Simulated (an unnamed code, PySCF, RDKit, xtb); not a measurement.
# NbF5: ranking a sample of isomers, part 2 of 2

A sample of isomers of NbF5 is drawn. Aim: find which of them has the lowest free energy at 298.15 K, then its properties. The sample is small against all isomers, and the most stable one of this formula need not be in it. One structure proposed beforehand is put among the starts (marked given), to see whether the search confirms or beats it.

xtb, the unnamed code and PySCF; isolated molecules. Earlier steps stand in the parts before.

### Step 12. Putting it together

Energies in kcal/mol from c081a; G adds the thermal terms to the CCSD(T)/def2-SVP + MP2/def2-TZVPP - MP2/def2-SVP energy.

| label | SMILES | spin | PBE0-D4/def2-SVP | HF/def2-SVP | MP2/def2-SVP | CCSD(T)/def2-SVP + MP2/def2-TZVPP - MP2/def2-SVP | G | share at equilibrium | T1 |
| --- | --- | --- | --- | --- | --- | --- | --- | --- | --- |
| c081a | [F][Nb]([F])([F])([F])[F] | singlet | 0.0 | 0.0 | 0.0 | 0.0 | 0.0 | 100.0 % | 0.020 |
| c915 | [F][Nb]([F])([F])([F])[F] | triplet | 112.3 | 78.3 | 134.9 | 121.8 | 118.4 | < 0.1 % | 0.030 |
| c813 | [F][Nb]([F])([F])([F])[F] | triplet | 114.1 | 94.3 | 140.4 | 126.1 | 122.2 | < 0.1 % | 0.034 |

Lowest found: c081a, `[F][Nb]([F])([F])([F])[F]`, a singlet of point group D3h. Bond lengths: F1–Nb6 1.863 Å, F2–Nb6 1.832 Å, F3–Nb6 1.832 Å, F4–Nb6 1.832 Å, F5–Nb6 1.863 Å. Angles: F1–Nb6–F2 90.0°, F1–Nb6–F3 90.0°, F1–Nb6–F4 90.0°, F1–Nb6–F5 180.0°, F2–Nb6–F3 120.0°, F2–Nb6–F4 120.0°, F2–Nb6–F5 90.0°, F3–Nb6–F4 120.0°, F3–Nb6–F5 90.0°, F4–Nb6–F5 90.0°.

```xyz
6

F    -1.2809    0.5313   -1.2400
F     0.0737   -1.6598   -0.8020
F     1.1188    1.3271   -0.5813
F    -1.1713    0.3001    1.3597
F     1.2946   -0.5520    1.2253
Nb    0.0070   -0.0107   -0.0077
```

### Step 13. Density, orbitals and dipole (PBE0/def2-TZVPD)

The input, input.yaml:

```yaml
crystal:
  periodic: [false, false, false]
  atoms:
    - {symbol: F, position_ang: [-1.280874, 0.531299, -1.240044]}
    - {symbol: F, position_ang: [0.073738, -1.659814, -0.802042]}
    - {symbol: F, position_ang: [1.118788, 1.327146, -0.581306]}
    - {symbol: F, position_ang: [-1.171262, 0.300069, 1.359744]}
    - {symbol: F, position_ang: [1.294582, -0.551966, 1.225286]}
    - {symbol: Nb, position_ang: [0.007028, -0.010734, -0.007738]}
basis:
  gaussian: {orbitals: def2-TZVPD}
total_charge: 0
hamiltonian: {xc: pbe0}
output: {forces: true, orbitals: {seedname: orbitals}}
```

Run with:

```console
$ dft run input.yaml --threads 2 --pin off --max-ram 5220MiB --events-out events.jsonl --progress --plain --runs-dir runs
```

What it wrote, shortened:

```text
Warning: RAYON_NUM_THREADS=2 ignored (pool sized by the plan → 2); use --threads N
Functional definition: PBE0
  name "PBE0"
[...]
1356 factors; their error is unknown
[...]
mean field -15136.58969774 eV, -556.2594114428 hartree, gradient 4.9e-5 eV, S^2 0.000000; 0 other end points of the search recorded, 0 dependent functions left out
[...]
reference -15136.58975292 eV, -556.2594134709 hartree; 29, 29 occupied and 211, 211 virtual orbitals, 1356 factors
Total energy: -15136.58975292 eV, -556.2594134709 hartree
Atom 0 at    -1.280874     0.531299    -1.240044 Å, force    -0.071394     0.029744    -0.068699 eV/Å
Atom 1 at     0.073738    -1.659814    -0.802042 Å, force     0.002181    -0.055715    -0.026730 eV/Å
Atom 2 at     1.118788     1.327146    -0.581306 Å, force     0.037447     0.045350    -0.019162 eV/Å
Atom 3 at    -1.171262     0.300069     1.359744 Å, force    -0.039720     0.010647     0.046200 eV/Å
Atom 4 at     1.294582    -0.551966     1.225286 Å, force     0.071574    -0.030388     0.068153 eV/Å
Atom 5 at     0.007028    -0.010734    -0.007738 Å, force    -0.000088     0.000362     0.000239 eV/Å
Dipole moment:     0.000094    -0.000215    -0.000186 e Å
```

Wall time 4.8 s (2 threads of Intel Xeon 6975P-C (Granite Rapids), shared host); peak memory 0.7 GiB.

### Step 14. Frequencies after a tight-binding relaxation (GFN2-xTB)

The input, start.xyz:

```xyz
6
c081a
F     -1.280874     0.531299    -1.240044
F      0.073738    -1.659814    -0.802042
F      1.118788     1.327146    -0.581306
F     -1.171262     0.300069     1.359744
F      1.294582    -0.551966     1.225286
Nb     0.007028    -0.010734    -0.007738
```

Run with:

```console
$ xtb start.xyz --gfn 2 --ohess tight
```

What it wrote, shortened:

```text
* xtb version 6.7.1
[...]
          :  # basis functions                  30          :
[...]
          :  # electrons                        40          :
[...]
          :  Hamiltonian                  GFN2-xTB          :
[...]
          :  net charge                          0          :
          :  unpaired electrons                  0          :
[...]
   *** convergence criteria satisfied after 32 iterations ***
[...]
   *** GEOMETRY OPTIMIZATION CONVERGED AFTER 7 ITERATIONS ***
[...]
   *** convergence criteria satisfied after 3 iterations ***
[...]
         ::                     SUMMARY                     ::
         :::::::::::::::::::::::::::::::::::::::::::::::::::::
         :: total energy             -25.756750922766 Eh    ::
         :: gradient norm              0.000001185891 Eh/a0 ::
         :: HOMO-LUMO gap              4.794785536821 eV    ::
         ::.................................................::
         :: SCC energy               -25.791524944986 Eh    ::
         :: -> isotropic ES            0.063243902774 Eh    ::
         :: -> anisotropic ES         -0.000147115970 Eh    ::
         :: -> anisotropic XC          0.000045242333 Eh    ::
         :: -> dispersion             -0.002852691955 Eh    ::
         :: repulsion energy           0.034774022220 Eh    ::
         :: add. restraining           0.000000000000 Eh    ::
         :: total charge              -0.000000000000 e     ::
         :::::::::::::::::::::::::::::::::::::::::::::::::::::
[...]
        20        2.0000           -0.5646902             -15.3660 (HOMO)
        21                         -0.3884850             -10.5712 (LUMO)
[...]
     #   Z          covCN         q      C6AA      α(0)
     1   9 F        0.671    -0.155    10.802     3.880
     2   9 F        0.671    -0.118    10.441     3.814
     3   9 F        0.671    -0.118    10.441     3.814
     4   9 F        0.671    -0.118    10.441     3.814
     5   9 F        0.671    -0.155    10.802     3.880
     6  41 Nb       3.355     0.665   219.126    27.020
[...]
          | TOTAL ENERGY              -25.756750922764 Eh   |
          | TOTAL ENTHALPY            -25.739112565220 Eh   |
          | TOTAL FREE ENERGY         -25.779552011240 Eh   |
          | GRADIENT NORM               0.000001168947 Eh/α |
[...]
```

### Step 15. Electronic excitations (TD-CAM-B3LYP/def2-SVPD)

An in-house driver calls PySCF's response routines at TD-CAM-B3LYP/def2-SVPD; it has no typed input.

What it wrote:

```text
coarse grid: 34672 points
cycle   1  E = -555.8780488510  dE = -7.303e+00  |g| = 7.903e-01  |ddm| = 4.452e+00
cycle   2  E = -555.9524386867  dE = -7.439e-02  |g| = 5.481e-01  |ddm| = 1.734e+00
cycle   3  E = -556.0020763292  dE = -4.964e-02  |g| = 9.540e-02  |ddm| = 5.312e-01
cycle   4  E = -556.0032998192  dE = -1.223e-03  |g| = 4.453e-02  |ddm| = 1.037e-01
cycle   5  E = -556.0036386997  dE = -3.389e-04  |g| = 5.916e-03  |ddm| = 3.184e-02
cycle   6  E = -556.0036426421  dE = -3.942e-06  |g| = 3.678e-03  |ddm| = 6.346e-03
cycle   7  E = -556.0036450883  dE = -2.446e-06  |g| = 3.380e-04  |ddm| = 2.798e-03
final grid: 72424 points
cycle   8  E = -556.0034512121  dE = -5.203e-07  |g| = 5.549e-04  |ddm| = 2.753e-03
cycle   9  E = -556.0034511361  dE =  7.596e-08  |g| = 8.892e-04  |ddm| = 9.341e-04
cycle  10  E = -556.0034512685  dE = -1.323e-07  |g| = 4.246e-05  |ddm| = 5.963e-04
cycle  11  E = -556.0034512690  dE = -5.223e-10  |g| = 1.482e-05  |ddm| = 5.242e-05
converged SCF energy = -556.0034512690

Static polarisability (au): isotropic 40.388, principal 38.608 38.615 43.942

Singlet excitations
state   eV       nm        f      main configurations
  1   7.1247    174.0   0.00000   H->L 0.45, H-1->L+1 0.44
  2   7.1960    172.3   0.00090   H-2->L 0.84
  3   7.1963    172.3   0.00091   H-2->L+1 0.84
  4   7.2555    170.9   0.00816   H-1->L+1 0.42, H->L 0.41, H-2->L 0.10
  5   7.2555    170.9   0.00817   H-1->L 0.42, H->L+1 0.42, H-2->L+1 0.10
  6   7.2953    170.0   0.00000   H-3->L+1 0.25, H-4->L 0.25, H-3->L 0.24
  7   7.4174    167.2   0.00000   H-3->L+1 0.28, H-4->L 0.28, H-4->L+1 0.21
  8   7.4174    167.2   0.00000   H-4->L+1 0.28, H-3->L 0.28, H-4->L 0.21

Triplet excitations (Tamm-Dancoff, eV): 6.6440 6.8349 6.8351
```

The roots found:

| excited state | energy (eV) | strength |
| --- | --- | --- |
| 1 | 7.125 | 0.0000 |
| 2 | 7.196 | 0.0009 |
| 3 | 7.196 | 0.0009 |
| 4 | 7.255 | 0.0082 |
| 5 | 7.255 | 0.0082 |
| 6 | 7.295 | 0.0000 |
| 7 | 7.417 | 0.0000 |
| 8 | 7.417 | 0.0000 |

### Step 16. The cation at the same geometry (PBE0/def2-TZVPD)

input.yaml, as its differences from that of step 13:

```diff
@@ -1 +1,3 @@
+basis:
+  gaussian: {orbitals: def2-TZVPD}
 crystal:
@@ -9,6 +11,4 @@
     - {symbol: Nb, position_ang: [0.007028, -0.010734, -0.007738]}
-basis:
-  gaussian: {orbitals: def2-TZVPD}
-total_charge: 0
-hamiltonian: {xc: pbe0}
-output: {forces: true, orbitals: {seedname: orbitals}}
+total_charge: 1
+magnetization: {spin_polarized: true, initial_magnetization: 1}
+hamiltonian: {xc: {name: PBE0}}
```

Run with:

```console
$ dft run input.yaml --threads 2 --pin off --max-ram 5220MiB --events-out events.jsonl --progress --plain --runs-dir runs
```

What it wrote, shortened:

```text
Warning: RAYON_NUM_THREADS=2 ignored (pool sized by the plan → 2); use --threads N
[... 2 set-up lines as earlier in the session ...]
[...]
1356 factors; their error is unknown
[...]
mean field -15122.00430723 eV, -555.7234082280 hartree, gradient 8.8e-6 eV, S^2 0.766508; 12 other end points of the search recorded, 0 dependent functions left out
reference -15122.00436520 eV, -555.7234103584 hartree; 29, 28 occupied and 211, 212 virtual orbitals, 1356 factors
Total energy: -15122.00436520 eV, -555.7234103584 hartree
```

It took 79 s on 2 threads of Intel Xeon 6975P-C (Granite Rapids), shared host; peak memory 1.2 GiB.

Difference from the parent: 14.59 eV.

### Step 17. The anion at the same geometry (PBE0/def2-TZVPD)

input.yaml, as its differences from that of step 16:

```diff
@@ -1,3 +1 @@
-basis:
-  gaussian: {orbitals: def2-TZVPD}
 crystal:
@@ -11,4 +9,7 @@
     - {symbol: Nb, position_ang: [0.007028, -0.010734, -0.007738]}
-total_charge: 1
+basis:
+  gaussian: {orbitals: def2-TZVPD}
+total_charge: -1
 magnetization: {spin_polarized: true, initial_magnetization: 1}
 hamiltonian: {xc: {name: PBE0}}
+scf: {lower_state_search: "off"}
```

Run with:

```console
$ dft run input.yaml --threads 2 --pin off --max-ram 5220MiB --events-out events.jsonl --progress --plain --runs-dir runs
```

What it wrote, shortened:

```text
Warning: RAYON_NUM_THREADS=2 ignored (pool sized by the plan → 2); use --threads N
[... 2 set-up lines as earlier in the session ...]
[...]
1356 factors; their error is unknown
[...]
mean field -15137.60950152 eV, -556.2968885406 hartree, gradient 2.9e-6 eV, S^2 0.751684; 0 other end points of the search recorded, 0 dependent functions left out
reference -15137.60954508 eV, -556.2968901413 hartree; 30, 29 occupied and 210, 211 virtual orbitals, 1356 factors
Total energy: -15137.60954508 eV, -556.2968901413 hartree
Checks for a lower state left out: stability, starts, cluster_reference, orbital_swaps, neighbouring_geometries, increment
```

It took 29 s on 2 threads of Intel Xeon 6975P-C (Granite Rapids), shared host; peak memory 1.2 GiB.

Parent less the species with the added electron: 1.02 eV.

### Step 18. The triplet at the same geometry (PBE0/def2-TZVPD)

input.yaml, as its differences from that of step 17:

```diff
@@ -10,6 +10,8 @@
 basis:
-  gaussian: {orbitals: def2-TZVPD}
-total_charge: -1
-magnetization: {spin_polarized: true, initial_magnetization: 1}
-hamiltonian: {xc: {name: PBE0}}
-scf: {lower_state_search: "off"}
+  gaussian:
+    orbitals: def2-TZVPD
+magnetization:
+  spin_polarized: true
+  initial_magnetization: 2
+hamiltonian:
+  xc: {name: PBE0}
```

Run with:

```console
$ dft run input.yaml --threads 2 --pin off --max-ram 5220MiB --events-out events.jsonl --progress --plain --runs-dir runs
```

What it wrote, shortened:

```text
Warning: RAYON_NUM_THREADS=2 ignored (pool sized by the plan → 2); use --threads N
[... 2 set-up lines as earlier in the session ...]
[...]
1356 factors; their error is unknown
[...]
mean field -15129.98488654 eV, -556.0166891083 hartree, gradient 2.6e-6 eV, S^2 2.008125; 12 other end points of the search recorded, 0 dependent functions left out
reference -15129.98494117 eV, -556.0166911159 hartree; 30, 28 occupied and 210, 212 virtual orbitals, 1356 factors
Total energy: -15129.98494117 eV, -556.0166911159 hartree
```

It took 2.3 min on 2 threads of Intel Xeon 6975P-C (Granite Rapids), shared host; peak memory 1.2 GiB.

It lies 6.60 eV above the singlet.

### Step 19. What came out

What follows sums up all 2 parts.

| quantity | value |
| --- | --- |
| lowest structure found | [F][Nb]([F])([F])([F])[F], singlet, D3h |
| next finalist | [F][Nb]([F])([F])([F])[F], triplet, 118.4 kcal/mol higher in G |
| share at equilibrium, among the finalists | 100.0 % |
| funnel | 9 starts, 3 minima at GFN2-xTB, 3 screening runs, 3 relaxed, 3 ranked |
| harmonic wavenumbers, lowest and highest (PBE0-D4/def2-SVP) | 98 and 767 cm⁻¹ |
| rotational constants, same geometry | 0.08816, 0.07411, 0.07409 cm⁻¹ |
| dipole moment (PBE0/def2-TZVPD) | 0.00 D |
| HOMO energy (PBE0/def2-TZVPD) | -12.28 eV |
| LUMO energy (PBE0/def2-TZVPD) | -3.40 eV |
| HOMO–LUMO gap (PBE0/def2-TZVPD) | 8.89 eV |
| lowest excitation (TD-CAM-B3LYP/def2-SVPD) | 7.12 eV (f = 0.000) |
| lowest triplet excitation, same level, Tamm-Dancoff | 6.64 eV |
| vertical ionisation energy | 14.59 eV |
| vertical electron affinity | 1.02 eV |
| vertical triplet less singlet | +6.60 eV |

In words: `[F][Nb]([F])([F])([F])[F]` comes out lowest. The margin of 118.4 kcal/mol over the next finalist is beyond the usual error of the last level; it says nothing of structures that weren't ranked. Spin-orbit coupling, which matters for elements this heavy, is left out. The structure proposed beforehand is the winner. The search is not exhaustive (a finite list of starts, one conformer a finalist), so a lower isomer can't be ruled out. Only 1 drawn pattern was tried, so whole families of isomers are missing, and the result ranks this sample alone.
